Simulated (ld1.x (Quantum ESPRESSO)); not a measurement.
# Pseudopotential generation for francium: TM, PBE

Do these settings give a usable potential? It is generated, then checked for transferability, scattering, ghosts and hardness.

Program: ld1.x (Quantum ESPRESSO) 7.5. Reference atom: PBE, scalar-relativistic, spherical and spin-unpolarised. All values are calculated.

## (1) The design

The settings as typed:

```json
{"element": "francium (Fr, Z = 87)", "type": "norm-conserving Troullier–Martins (Kleinman–Bylander form)", "frozen core": "[Rn]", "valence charge": "1", "reference configuration": "7s1 7p0", "partial waves": "7s (bound): rc 4.20 bohr; 6d channel at -0.05 Ry: rc 3.30 bohr; 7p (bound, empty): rc 4.15 bohr", "local potential": "the p channel", "core correction": "not asked for"}
```

The outer shells as boxes (Hund's rule for the drawing; the calculation is spin-unpolarised):

```
[Rn] core
7s [↑ ]
7p [  ][  ][  ]
```

## (2) Generation

Fr.in reads:

```
 &input
   title='Fr', zed=87., rel=1, dft='PBE', iswitch=3,
   config='[Rn] 6d-2 7s1 7p0',
   nld=3, rlderiv=4.55, eminld=-2.0, emaxld=5.0, deld=0.02
 /
 &inputp
   pseudotype=2, tm=.true., lloc=1,
   nlcc=.false.,
   file_pseudopw='Fr.UPF', file_wfcaegen='ae.wfc', file_wfcncgen='nc.wfc', file_beta='beta', file_chi='chi'
 /
3
7S  1  0   1.00   0.00  4.20  4.20  0.0
6D  3  2  -2.00  -0.05  3.30  3.30  0.0
7P  2  1   0.00   0.00  4.15  4.15  0.0
 &test
   configts(1)='7s1 7p0'
 /
```

Launch:

```
$ ld1.x < Fr.in > Fr.out
```

What the program wrote to Fr.out (without the banner and most projector matrices):

```text
     Program LD1 v.7.5
     --------------------------- All-electron run ----------------------------

     Fr
     scalar relativistic calculation

     atomic number is 87.00
     dft =PBE   lsd =0 sic =0 latt =0  beta=0.20 tr2=1.0E-14
     Exchange-correlation= PBE
                           (   1   4   3   4   0   0   0)
     mesh =1287 r(mesh) = 100.39294 a.u. xmin = -7.00 dx = 0.01250
     1 Ry =  13.60569312 eV, c = 137.03599908

     n l     nl                  e(Ry)          e(Ha)          e(eV)
     1 0     1S 1( 2.00)     -7454.2557     -3727.1278   -101420.3152
     2 0     2S 1( 2.00)     -1363.6448      -681.8224    -18553.3321
     2 1     2P 1( 6.00)     -1152.1225      -576.0612    -15675.4247
     3 0     3S 1( 2.00)      -336.3703      -168.1851     -4576.5508
     3 1     3P 1( 6.00)      -276.7859      -138.3930     -3765.8646
     4 0     4S 1( 2.00)       -81.3830       -40.6915     -1107.2723
     4 1     4P 1( 6.00)       -61.8903       -30.9452      -842.0611
     3 2     3D 1(10.00)      -220.7715      -110.3858     -3003.7498
     5 0     5S 1( 2.00)       -16.3009        -8.1504      -221.7846
     5 1     5P 1( 6.00)       -10.5502        -5.2751      -143.5433
     4 2     4D 1(10.00)       -40.8189       -20.4095      -555.3701
     6 0     6S 1( 2.00)        -2.0914        -1.0457       -28.4553
     5 2     5D 1(10.00)        -4.2350        -2.1175       -57.6198
     4 3     4F 1(14.00)       -17.9464        -8.9732      -244.1736
     6 1     6P 1( 6.00)        -0.8972        -0.4486       -12.2075
     7 0     7S 1( 1.00)        -0.1594        -0.0797        -2.1693
     7 1     7P 1( 0.00)        -0.0445        -0.0223        -0.6055

     final scf error:  1.7E-15 reached in  26 iterations

     Etot =  -48517.208602 Ry,  -24258.604301 Ha, -660110.251427 eV

     Ekin =   55907.774861 Ry,   27953.887430 Ha,  760664.027947 eV
     Encl = -121919.753412 Ry,  -60959.876706 Ha,-1658802.750551 eV
     Eh   =   18350.519882 Ry,    9175.259941 Ha,  249671.542161 eV
     Exc  =    -855.749933 Ry,    -427.874967 Ha,  -11643.070984 eV

     normalization and overlap integrals

     s(1S/1S) =  1.000000  <r> =   0.0148  <r2> =    0.0003  r(max) =   0.0090
     s(2S/2S) =  1.000000  <r> =   0.0622  <r2> =    0.0046  r(max) =   0.0528
     s(2P/2P) =  1.000000  <r> =   0.0572  <r2> =    0.0040  r(max) =   0.0443
     s(3S/3S) =  1.000000  <r> =   0.1604  <r2> =    0.0295  r(max) =   0.1491
     s(3P/3P) =  1.000000  <r> =   0.1635  <r2> =    0.0310  r(max) =   0.1491
     s(4S/4S) =  1.000000  <r> =   0.3501  <r2> =    0.1382  r(max) =   0.3317
     s(4P/4P) =  1.000000  <r> =   0.3751  <r2> =    0.1597  r(max) =   0.3531
     s(3D/3D) =  1.000000  <r> =   0.1484  <r2> =    0.0258  r(max) =   0.1220
     s(5S/5S) =  1.000000  <r> =   0.7497  <r2> =    0.6284  r(max) =   0.7023
     s(5P/5P) =  1.000000  <r> =   0.8475  <r2> =    0.8070  r(max) =   0.7859
     s(4D/4D) =  1.000000  <r> =   0.3914  <r2> =    0.1764  r(max) =   0.3576
     s(6S/6S) =  1.000000  <r> =   1.7622  <r2> =    3.4830  r(max) =   1.5826
     s(5D/5D) =  1.000000  <r> =   1.0341  <r2> =    1.2213  r(max) =   0.9018
     s(4F/4F) =  1.000000  <r> =   0.3972  <r2> =    0.1863  r(max) =   0.3156
     s(6P/6P) =  1.000000  <r> =   2.2592  <r2> =    5.7989  r(max) =   1.9330
     s(7S/7S) =  1.000000  <r> =   5.5138  <r2> =   34.7146  r(max) =   4.5795
     s(7P/7P) =  1.000000  <r> =   8.5605  <r2> =   84.0923  r(max) =   7.0048

     ------------------------ End of All-electron run ------------------------

     --------------------- Generating NC pseudopotential ---------------------

      Generating local pot.: lloc=1, matching radius rcloc =   4.1500

      Wfc   7S  rcut= 4.196  Using Troullier-Martins method

      Wfc   6D  rcut= 3.268  Using Troullier-Martins method

     ------------------- End of pseudopotential generation -------------------

     [... the all-electron block is printed once more ...]


     Computing logarithmic derivative in   4.55107
     Computing logarithmic derivative in   4.55107
     Computing the partial wave expansion
     R is outside the sphere for l=    0 j= 0.00
       no projector for channel:   1
     R is outside the sphere for l=    2 j= 0.00

     ---------------------- Testing the pseudopotential ----------------------

     Fr
     scalar relativistic calculation

     atomic number is 87.00   valence charge is  1.00
     dft =PBE   lsd =0 sic =0 latt =0  beta=0.20 tr2=1.0E-14
     mesh =1287 r(mesh) = 100.39294 xmin = -7.00 dx = 0.01250

     n l     nl             e AE (Ry)        e PS (Ry)    De AE-PS (Ry)
     1 0     7S   1( 1.00)       -0.15944       -0.15944        0.00000
     2 1     7P   1( 0.00)       -0.04450       -0.04467        0.00016

     eps = 3.4E-16  iter =  6

     Etot =  -48517.208602 Ry,  -24258.604301 Ha, -660110.251427 eV
     Etotps =    -0.276661 Ry,      -0.138331 Ha,      -3.764166 eV

     Ekin =       0.091298 Ry,       0.045649 Ha,       1.242172 eV
     Encl =      -0.190523 Ry,      -0.095261 Ha,      -2.592193 eV
     Ehrt =       0.163480 Ry,       0.081740 Ha,       2.224260 eV
     Ecxc =      -0.159293 Ry,      -0.079647 Ha,      -2.167298 eV
     Epseu=      -0.181623 Ry,      -0.090811 Ha,      -2.471106 eV

     ---------------------- End of pseudopotential test ----------------------
```

It took 7.3 s on 1 thread, shared host. This counts the later configuration tests of the new file too.

Partial waves on a coarse radial grid (AE all-electron, PS pseudo):

```
r (bohr)    7p AE   7p PS    7s AE   7s PS
   0.210  -0.0220  0.0061  -0.0489  0.0074
   0.420  -0.0036  0.0230   0.0304  0.0153
   0.630   0.0784  0.0464   0.1294  0.0240
   0.840   0.0520  0.0707   0.0148  0.0342
   1.050  -0.0208  0.0904  -0.1264  0.0462
   1.260  -0.0866  0.1019  -0.2036  0.0608
   1.470  -0.1273  0.1047  -0.2103  0.0785
   1.680  -0.1424  0.1008  -0.1663  0.1000
   1.890  -0.1370  0.0933  -0.0935  0.1259
   2.100  -0.1169  0.0854  -0.0085  0.1563
   2.310  -0.0873  0.0793   0.0778  0.1911
   2.520  -0.0522  0.0764   0.1586  0.2297
   2.730  -0.0144  0.0777   0.2304  0.2705
   2.940   0.0239  0.0838   0.2919  0.3118
   3.150   0.0616  0.0955   0.3430  0.3513
   3.360   0.0977  0.1134   0.3840  0.3868
   3.570   0.1318  0.1370   0.4161  0.4167
   3.780   0.1636  0.1646   0.4401  0.4402
   3.990   0.1930  0.1931   0.4571  0.4571
   4.200   0.2200  0.2200   0.4681  0.4681
   4.410   0.2445  0.2445   0.4740  0.4740
   4.620   0.2667  0.2667   0.4755  0.4755
   4.830   0.2866  0.2866   0.4733  0.4733
   5.040   0.3043  0.3043   0.4682  0.4682
   5.250   0.3198  0.3198   0.4604  0.4604
   5.460   0.3332  0.3332   0.4505  0.4505
```

## (3) Transferability test

Fr.test.in reads:

```
 &input
   title='Fr', zed=87., rel=1, dft='PBE', iswitch=2,
   config='[Rn] 6d-2 7s1 7p0'
 /
 &test
   file_pseudo='Fr.UPF', nconf=3,
   configts(1)='7s1 7p0',
   configts(2)='7s0.5 7p0',
   configts(3)='7s0 7p1'
 /
```

Launch:

```
$ ld1.x < Fr.test.in > Fr.test.out
```

Fr.test.out, the pseudopotential blocks, each with the warnings that came before it, cut to the lines that bear on the results:

```text
     ---------------------- Testing the pseudopotential ----------------------

     Fr
     scalar relativistic calculation

     atomic number is 87.00   valence charge is  1.00
     dft =PBE   lsd =0 sic =0 latt =0  beta=0.20 tr2=1.0E-14
     mesh =1287 r(mesh) = 100.39294 xmin = -7.00 dx = 0.01250

     n l     nl             e AE (Ry)        e PS (Ry)    De AE-PS (Ry)
     1 0     7S   1( 1.00)       -0.15944       -0.15944        0.00000
     2 1     7P   1( 0.00)       -0.04450       -0.04467        0.00016

     eps = 1.9E-15  iter =  4

     Etot =  -48517.208602 Ry,  -24258.604301 Ha, -660110.251427 eV
     Etotps =    -0.276661 Ry,      -0.138331 Ha,      -3.764166 eV

     Ekin =       0.091298 Ry,       0.045649 Ha,       1.242172 eV
     Encl =      -0.190523 Ry,      -0.095261 Ha,      -2.592193 eV
     Ehrt =       0.163480 Ry,       0.081740 Ha,       2.224260 eV
     Ecxc =      -0.159293 Ry,      -0.079647 Ha,      -2.167298 eV
     Epseu=      -0.181623 Ry,      -0.090811 Ha,      -2.471106 eV

     ---------------------- End of pseudopotential test ----------------------

     ---------------------- Testing the pseudopotential ----------------------

     Fr
     [...]
     n l     nl             e AE (Ry)        e PS (Ry)    De AE-PS (Ry)
     1 0     7S   1( 0.50)       -0.29443       -0.28425       -0.01018  !
     2 1     7P   1( 0.00)       -0.14746       -0.14540       -0.00206

     eps = 2.3E-15  iter = 23

     Etot =  -48517.095869 Ry,  -24258.547934 Ha, -660108.717608 eV
     Etotps =    -0.165610 Ry,      -0.082805 Ha,      -2.253240 eV
     dEtot_ae =       0.112734 Ry
     dEtot_ps =       0.111051 Ry,   Delta E=       0.001683 Ry

     [...]
     ---------------------- End of pseudopotential test ----------------------

     Warning: convergence not achieved
     ---------------------- Testing the pseudopotential ----------------------

     Fr
     [...]
     n l     nl             e AE (Ry)        e PS (Ry)    De AE-PS (Ry)
     1 0     7S   1( 0.00)       -0.21564       -0.12557       -0.09007  !
     2 1     7P   1( 1.00)       -0.09354       -0.05176       -0.04178  !

     eps = 1.6E-02  iter =201

     Etot =  -48517.090508 Ry,  -24258.545254 Ha, -660108.644678 eV
     Etotps =    -0.119842 Ry,      -0.059921 Ha,      -1.630532 eV
     dEtot_ae =       0.118094 Ry
     dEtot_ps =       0.156819 Ry,   Delta E=      -0.038725 Ry

     [...]
     ---------------------- End of pseudopotential test ----------------------
```

1 test gave no usable energy difference (7s0 7p1).

The tests as a table, with energies relative to 7s1 7p0. The frozen-core shift comes from a second all-electron run, not shown, with the core orbitals held at their reference shape; it is that run's ΔE less the relaxed one.

```tsv
valence configuration	charge	ΔE all-electron (eV)	error AE − PS (meV)	frozen-core shift (meV)
7s0.5 7p0	+0.5	1.534	+23	+5.7
```

## (4) Does it scatter like the atom?

Taken from the files of the generation run. The phase is arctan(r·u′/u) with u = r·R, unwrapped, with energies in Ry. A pole is an energy at which the radial function vanishes at the test radius. The pseudo phase is shifted by a multiple of π to meet the all-electron one at the reference energy. Levels narrower than the energy grid can be missing from the poles. The last column is the largest difference on the grid between −1 and +1 Ry.

```tsv
channel	radius (bohr)	reference (Ry)	poles AE	poles PS	window around the reference with phases within 0.05 rad (Ry)	largest difference near zero (rad)
s	4.55	-0.16	0.68, 3.85	0.70, 2.88	below 1.8	0.009
p	4.55	-0.04	-0.85, 1.45, 4.90	0.20, 2.28, 4.77	-0.5 to 0.1	2.594
d	4.55	-0.05	0.43, 2.79	0.49, 3.17	below 0.6	0.093
```

Phases (rad) along the scan:

```
E (Ry)    p AE     p PS    d AE    d PS
 -2.00   1.402   -1.731   1.414   1.415
 -1.52   1.366   -1.754   1.389   1.391
 -1.04   1.203   -1.790   1.349   1.352
 -0.56  -1.803   -1.854   1.255   1.259
 -0.08  -2.030   -2.032   0.551   0.551
  0.40  -3.597   -5.360  -1.550  -1.518
  0.88  -4.535   -7.130  -1.800  -1.707
  1.36  -4.694   -7.644  -2.729  -1.901
  1.84  -4.782   -7.782  -4.444  -3.042
  2.32  -4.891   -7.860  -4.635  -4.441
  2.80  -5.292   -7.944  -4.713  -4.636
  3.28  -7.416   -8.272  -4.775  -4.733
  3.76  -7.713  -10.767  -4.860  -4.865
  4.24  -7.795  -10.934  -5.142  -6.329
  4.72  -7.840  -10.991  -7.338  -7.667
```

## (5) Plane-wave convergence, by spherical Bessel functions

This step uses the generator's waves and projectors in a separate script. Basis: spherical Bessel functions vanishing at 20 bohr, q² up to the cutoff; potential fixed at the reference.

All-electron valence levels (Ry): 7s -0.1594, 7p -0.0445. The lowest levels of each channel (Ry) by cutoff; the last column sums, over occupied levels, occupation times the distance from the level at 400 Ry. A positive value at high cutoff is not a bound level.

```
cutoff (Ry)     s #1     s #2     d #1     p #1    f #1  Σ f·Δε (mRy)
          6  -2.2086  -0.1593  -0.0149  -0.0425  0.0783           0.1
          8  -2.2531  -0.1594  -0.0152  -0.0430  0.0782           0.0
         10  -2.2659  -0.1594  -0.0152  -0.0431  0.0782           0.0
        400  -2.2736  -0.1594  -0.0152  -0.0436  0.0782           0.0
```

The sum stays within 10 mRy from 6 Ry or less and within 1 mRy from 6 Ry or less. The sum leaves out empty levels, which can need more. Ghost test: ghost state, bound below the all-electron valence or empty levels of the same l: s at -30.9 eV.

## (6) Summary of results

| quantity | value |
| --- | --- |
| cutoffs for 10 and 1 mRy, occupied levels | 6 Ry or less and 6 Ry or less |
| bound ghosts | s at -30.93 eV |
| largest test error (AE − PS) | +23 meV, for 7s0.5 7p0 (1 test unsolved) |
| largest phase difference near zero energy, channels read | 2.594 rad |

In words: It has a bound ghost (s), a state that the atom doesn't have, and that rules the file out. The worst unpolarised test, 7s0.5 7p0, is off by 23 meV on 1.5 eV; by total energies transferability rates as good where solved. Atomic tests can pass in spite of a ghost, since they solve only for the levels asked. Of the tests 1 gave no usable energy difference, which is a warning in itself. The potential is soft on the atom at that tolerance: the looser tolerance needs 6 Ry or less. Of the channels read, p scatters worst near zero energy, by up to 2.59 rad. The pseudo curves have a pole with no partner nearby in the atom's: p at 0.20 Ry. At positive energy that is a spurious or a displaced resonance.
